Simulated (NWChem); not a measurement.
System meant: C₂H₂ClF; SMILES FC(Cl)=C

Here is an NWChem input.

```
start job
memory heap 200 mb stack 900 mb global 1100 mb
geometry units angstroms noautosym nocenter noautoz
  C     -1.185274     1.151332     0.000000
  C     -0.059255     0.448966     0.000000
  F      1.135441     1.007256     0.000000
  Cl     0.030311    -1.266138     0.000000
  H     -2.151289     0.650832     0.000000
  H     -1.132243     2.240633     0.000000
end
basis spherical
  C library def2-svp
  F library def2-svp
  Cl library def2-svp
  H library def2-svp
end
dft
  xc xtpss03 ctpss03
  iterations 150
end
property
  shielding
end
task dft property
```

End of the output:

```
 Vector   23  Occ=0.000000D+00  E= 7.845866D-02
              MO Center= -1.7D+00,  8.1D-01, -4.0D-11, r^2= 3.9D+00
   Bfn.  Coefficient  Atom+Function         Bfn.  Coefficient  Atom+Function
  ----- ------------  ---------------      ----- ------------  ---------------
    62     -1.735717  5 H  s                  3      1.720882  1 C  s
    67     -0.741685  6 H  s                  7     -0.561589  1 C  px
    17     -0.535916  2 C  s                 31      0.344190  3 F  s
     2      0.288976  1 C  s                 21     -0.268426  2 C  px
    35     -0.197030  3 F  px                 4     -0.172770  1 C  px

 center of mass
 --------------
 x =   0.10367196 y =  -0.07138716 z =   0.00000000

 moments of inertia (a.u.)
 ------------------
         353.649520115111           0.396495461595           0.000000000000
           0.396495461595         168.345436821612           0.000000000000
           0.000000000000           0.000000000000         521.994956936723

     Multipole analysis of the density
     ---------------------------------

     L   x y z        total         alpha         beta         nuclear
     -   - - -        -----         -----         ----         -------
     0   0 0 0     -0.000000    -20.000000    -20.000000     40.000000

     1   1 0 0     -0.372089     -0.170502     -0.170502     -0.031086
     1   0 1 0      0.176613      0.055982      0.055982      0.064649
     1   0 0 1     -0.000000     -0.000000     -0.000000      0.000000

     2   2 0 0    -21.014746    -56.893690    -56.893690     92.772635
     2   1 1 0     -0.851104      4.295144      4.295144     -9.441393
     2   1 0 1     -0.000000     -0.000000     -0.000000      0.000000
     2   0 2 0    -20.479819   -101.285458   -101.285458    182.091097
     2   0 1 1      0.000000      0.000000      0.000000      0.000000
     2   0 0 2    -22.239409    -11.119704    -11.119704      0.000000

          -----------------------------------------
          Chemical Shielding Tensors (GIAO, in ppm)
          -----------------------------------------

 ------------------------------------------------------------------------
  xtpss03: d2 not coded                    0
 ------------------------------------------------------------------------
 ------------------------------------------------------------------------
  current input line :
    24: task dft property
 ------------------------------------------------------------------------
 ------------------------------------------------------------------------
 This error has not yet been assigned to a category
 ------------------------------------------------------------------------
 For more information see the NWChem manual at https://nwchemgit.github.io

0: xtpss03: d2 not coded:Received an Error in Communication
```

Question: What is wrong, and how is it mended?

Answer: The program stopped with an error. Cause: this functional's second derivatives, which shieldings need, aren't coded here; the fix takes a hybrid GGA instead. This input runs:
```
start job
memory heap 200 mb stack 900 mb global 1100 mb
geometry units angstroms noautosym nocenter noautoz
  C     -1.185274     1.151332     0.000000
  C     -0.059255     0.448966     0.000000
  F      1.135441     1.007256     0.000000
  Cl     0.030311    -1.266138     0.000000
  H     -2.151289     0.650832     0.000000
  H     -1.132243     2.240633     0.000000
end
basis spherical
  C library def2-svp
  F library def2-svp
  Cl library def2-svp
  H library def2-svp
end
dft
  xc pbe0
  iterations 150
end
property
  shielding
end
task dft property
```
It converges to -636.80483 Ha (PBE0/def2-SVP, GIAO).
